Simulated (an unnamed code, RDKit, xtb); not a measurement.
# C6H7NOS: ranking a sample of isomers, part 2 of 2

A sample of isomers of C6H7NOS is drawn. Aim: find which of them has the lowest free energy at 298.15 K, then its properties. The sample is small against all isomers, and the most stable one of this formula need not be in it.

xtb, the unnamed code and PySCF; isolated molecules. The steps go on from the part before.

### Step 10. c032a at MP2/def2-TZVPP

input.yaml

```yaml
basis:
  gaussian: {orbitals: def2-TZVPP}
crystal:
  periodic: [false, false, false]
  atoms:
    - {symbol: C, position_ang: [-0.143432, 1.579975, -2.337194]}
    - {symbol: C, position_ang: [-0.505609, 0.128039, -2.487788]}
    - {symbol: C, position_ang: [0.088477, -0.399142, -0.099106]}
    - {symbol: C, position_ang: [0.541546, 0.705385, 0.604628]}
    - {symbol: C, position_ang: [0.826575, 0.225882, 1.928802]}
    - {symbol: C, position_ang: [0.532743, -1.113513, 1.939677]}
    - {symbol: "N", position_ang: [-0.351757, -0.672440, -1.383532]}
    - {symbol: O, position_ang: [0.080861, -1.502681, 0.703221]}
    - {symbol: S, position_ang: [-1.072080, -0.529419, -3.906465]}
    - {symbol: H, position_ang: [0.922630, 1.694766, -2.046080]}
    - {symbol: H, position_ang: [-0.315676, 2.098405, -3.294473]}
    - {symbol: H, position_ang: [-0.756054, 2.061599, -1.545240]}
    - {symbol: H, position_ang: [-0.614920, -1.651548, -1.546369]}
    - {symbol: H, position_ang: [0.660814, 1.726920, 0.240555]}
    - {symbol: H, position_ang: [1.206182, 0.816926, 2.769365]}
    - {symbol: H, position_ang: [0.581284, -1.902281, 2.695352]}
correlation: {method: mp2, frozen_orbitals: {H: 0, S: 5, O: 1, C: 1, "N": 1}}
```

The run is started by

```bash
$ dft run input.yaml --threads 4 --pin off --max-ram 7830MiB --events-out events.jsonl --progress --plain --runs-dir runs
```

Standard output:

```text
Warning: RAYON_NUM_THREADS=4 ignored (pool sized by the plan → 4); use --threads N
Functional definition: HF
  name "HF"
  exchange = exact_x
  correlation = 0
2355 factors; integrals over basis functions are off by at most 1.3e-3 eV
mean field evaluation 1: about -20626.7063 eV, gradient 4.3e1 eV
mean field evaluation 2: about -20627.2893 eV, gradient 4.3e1 eV
mean field evaluation 4: about -20632.4348 eV, gradient 6.2e0 eV
mean field evaluation 8: about -20632.5643 eV, gradient 4.9e-1 eV
mean field evaluation 16: about -20632.5660 eV, gradient 2.5e-6 eV
mean field -20632.56596042 eV, -758.2328137901 hartree, gradient 2.5e-6 eV, S^2 0.000000; 2 other end points of the search recorded, 0 dependent functions left out; unrestricted orbitals would lower it
13 core orbitals not correlated: weight in the atoms' cores, before any rotation towards them, 1.000 or more for the frozen orbitals, at most 0.000 for the correlated occupied ones
reference -20632.56596042 eV, -758.2328137901 hartree; 24, 24 occupied and 351, 351 virtual orbitals, 2355 factors
second order -42.73178068 eV of doubles, -0.00000000 eV of singles
Total energy: -20675.29774110 eV, -759.8031777652 hartree
```

Wall time 22 s (4 threads of Arm Neoverse V1, shared host); peak memory 1.7 GiB.

### Step 11. c189a at CCSD(T)/def2-SVP

input.yaml

```yaml
crystal:
  periodic: [false, false, false]
  atoms:
    - {symbol: C, position_ang: [-0.491302, 1.826526, 1.556710]}
    - {symbol: C, position_ang: [-0.254614, 1.197520, 0.393621]}
    - {symbol: C, position_ang: [-0.038654, 1.757014, -1.005643]}
    - {symbol: C, position_ang: [0.170145, 0.510237, -1.817438]}
    - {symbol: C, position_ang: [0.080494, -0.554976, -0.988753]}
    - {symbol: C, position_ang: [0.202940, -2.000633, -1.251614]}
    - {symbol: N, position_ang: [0.050608, -2.772605, -0.149350]}
    - {symbol: O, position_ang: [-0.171007, -0.192062, 0.332481]}
    - {symbol: S, position_ang: [0.502380, -2.606686, -2.775039]}
    - {symbol: H, position_ang: [-0.624823, 1.260976, 2.488641]}
    - {symbol: H, position_ang: [-0.553214, 2.921922, 1.583770]}
    - {symbol: H, position_ang: [-0.913015, 2.353188, -1.351554]}
    - {symbol: H, position_ang: [0.834656, 2.446445, -1.044700]}
    - {symbol: H, position_ang: [0.363054, 0.438374, -2.892745]}
    - {symbol: H, position_ang: [0.121854, -3.784892, -0.251598]}
    - {symbol: H, position_ang: [-0.132031, -2.347018, 0.761499]}
basis:
  gaussian: {orbitals: def2-SVP}
magnetization: {spin_polarized: false}
correlation: {method: ccsd_t, frozen_orbitals: {H: 0, S: 5, O: 1, C: 1, "N": 1}}
```

The run is started by

```bash
$ dft run input.yaml --threads 4 --pin off --max-ram 7830MiB --events-out events.jsonl --progress --plain --runs-dir runs
```

Standard output, shortened:

```text
Warning: RAYON_NUM_THREADS=4 ignored (pool sized by the plan → 4); use --threads N
[... 2 set-up lines as earlier in the session ...]
[...]
1676 factors; integrals over basis functions are off by at most 1.6e-3 eV
[...]
mean field -20617.61459425 eV, -757.6833612175 hartree, gradient 2.7e-6 eV, S^2 0.000000; 0 other end points of the search recorded, 0 dependent functions left out; unrestricted orbitals would lower it
[...]
13 core orbitals not correlated: weight in the atoms' cores, before any rotation towards them, 1.000 or more for the frozen orbitals, at most 0.000 for the correlated occupied ones
reference -20617.61459425 eV, -757.6833612175 hartree; 24, 24 occupied and 128, 128 virtual orbitals, 1676 factors
second order -34.27467006 eV of doubles, -0.00000000 eV of singles
cycle   1  -34.71933135 eV  change   -4.4e-1 eV  update   1.6e-1
[...]
cycle  11  -35.96072883 eV  change    1.7e-5 eV  update   2.5e-5
perturbative correction -1.44798517 eV, -0.0532124736 hartree
Total energy: -20655.02330824 eV, -759.0581061003 hartree
```

It took 80 s on 4 threads of Arm Neoverse V1, shared host; peak memory 1.9 GiB.

For c032a, c189a, c475a the log finds that unrestricted Hartree-Fock orbitals lie lower, a sign to watch the closed-shell reference there.

### Step 12. The ranking

Energies in kcal/mol from c032a; G adds the thermal terms to the CCSD(T)/def2-SVP + MP2/def2-TZVPP - MP2/def2-SVP energy. The columns left of the relaxed level are at the tight-binding geometries.

```
label              SMILES     spin  GFN2-xTB  HF/STO-3G  r2SCAN-D4/def2-SVP  PBE-D3(BJ)/def2-SVP  HF/def2-SVP  MP2/def2-SVP  CCSD(T)/def2-SVP + MP2/def2-TZVPP - MP2/def2-SVP    G  share at equilibrium     T1
c032a      CC(=S)Nc1ccco1  singlet       0.0        0.0                 0.0                  0.0          0.0           0.0                                               0.0  0.0                99.8 %  0.016
c189a  C=C1CC=C(C(N)=S)O1  singlet      18.1       12.8                 8.7                  9.2          3.8          10.1                                               5.0  3.8                 0.2 %  0.017
c475a      NCc1cc(=S)cco1  singlet      23.1       10.9                11.5                 12.7          5.2          10.1                                               5.0  4.9               < 0.1 %  0.017
```

Lowest found: c032a, `CC(=S)Nc1ccco1`, a singlet. Bond lengths: C1–C2 1.504 Å, C3–C4 1.386 Å, C4–C5 1.437 Å, C5–C6 1.371 Å, C2–N7 1.373 Å, C3–N7 1.385 Å, C3–O8 1.364 Å, C6–O8 1.373 Å, C2–S9 1.663 Å, C1–H10 1.111 Å, C1–H11 1.102 Å, C1–H12 1.111 Å, N7–H13 1.027 Å, C4–H14 1.091 Å, C5–H15 1.095 Å, C6–H16 1.093 Å. Some angles: C1–C2–N7 117.1°, C1–C2–S9 123.3°, N7–C2–S9 119.6°, C3–C4–C5 105.5°, C4–C3–N7 137.1°, C4–C3–O8 110.4°, N7–C3–O8 112.6°, C4–C5–C6 106.9°, C5–C6–O8 109.9°, C2–N7–C3 131.8°.

```xyz
16

C    -0.1434    1.5800   -2.3372
C    -0.5056    0.1280   -2.4878
C     0.0885   -0.3991   -0.0991
C     0.5415    0.7054    0.6046
C     0.8266    0.2259    1.9288
C     0.5327   -1.1135    1.9397
N    -0.3518   -0.6724   -1.3835
O     0.0809   -1.5027    0.7032
S    -1.0721   -0.5294   -3.9065
H     0.9226    1.6948   -2.0461
H    -0.3157    2.0984   -3.2945
H    -0.7561    2.0616   -1.5452
H    -0.6149   -1.6515   -1.5464
H     0.6608    1.7269    0.2406
H     1.2062    0.8169    2.7694
H     0.5813   -1.9023    2.6954
```

### Step 13. What came out

This closing draws on all 2 parts.

| quantity | value |
| --- | --- |
| lowest structure found | CC(=S)Nc1ccco1, singlet |
| next finalist | C=C1CC=C(C(N)=S)O1, singlet, 3.8 kcal/mol higher in G |
| share at equilibrium, among the finalists | 99.8 % |
| funnel | 38 starts, 38 minima at GFN2-xTB, 10 screening runs, 4 relaxed, 3 ranked |

**Reading.** The lowest structure found is `CC(=S)Nc1ccco1`. Among the finalists first place is clear (3.8 kcal/mol); structures outside the list aren't covered. GFN2-xTB, r2SCAN-D4/def2-SVP, PBE-D3(BJ)/def2-SVP, HF/def2-SVP and MP2/def2-SVP already put its bonding pattern lowest among the structures in one piece; HF/STO-3G favours the singlet CSc1ccc(C=N)o1 (c871a, not a finalist). 4 minima inside the window were never screened. The search is not exhaustive (a finite list of starts, one conformer a finalist), so a lower isomer can't be ruled out. Only 14 drawn patterns were tried, so whole families of isomers are missing, and the result ranks this sample alone. The lowest isomer need not be the one that is made and kept in a bottle, which depends on barriers.
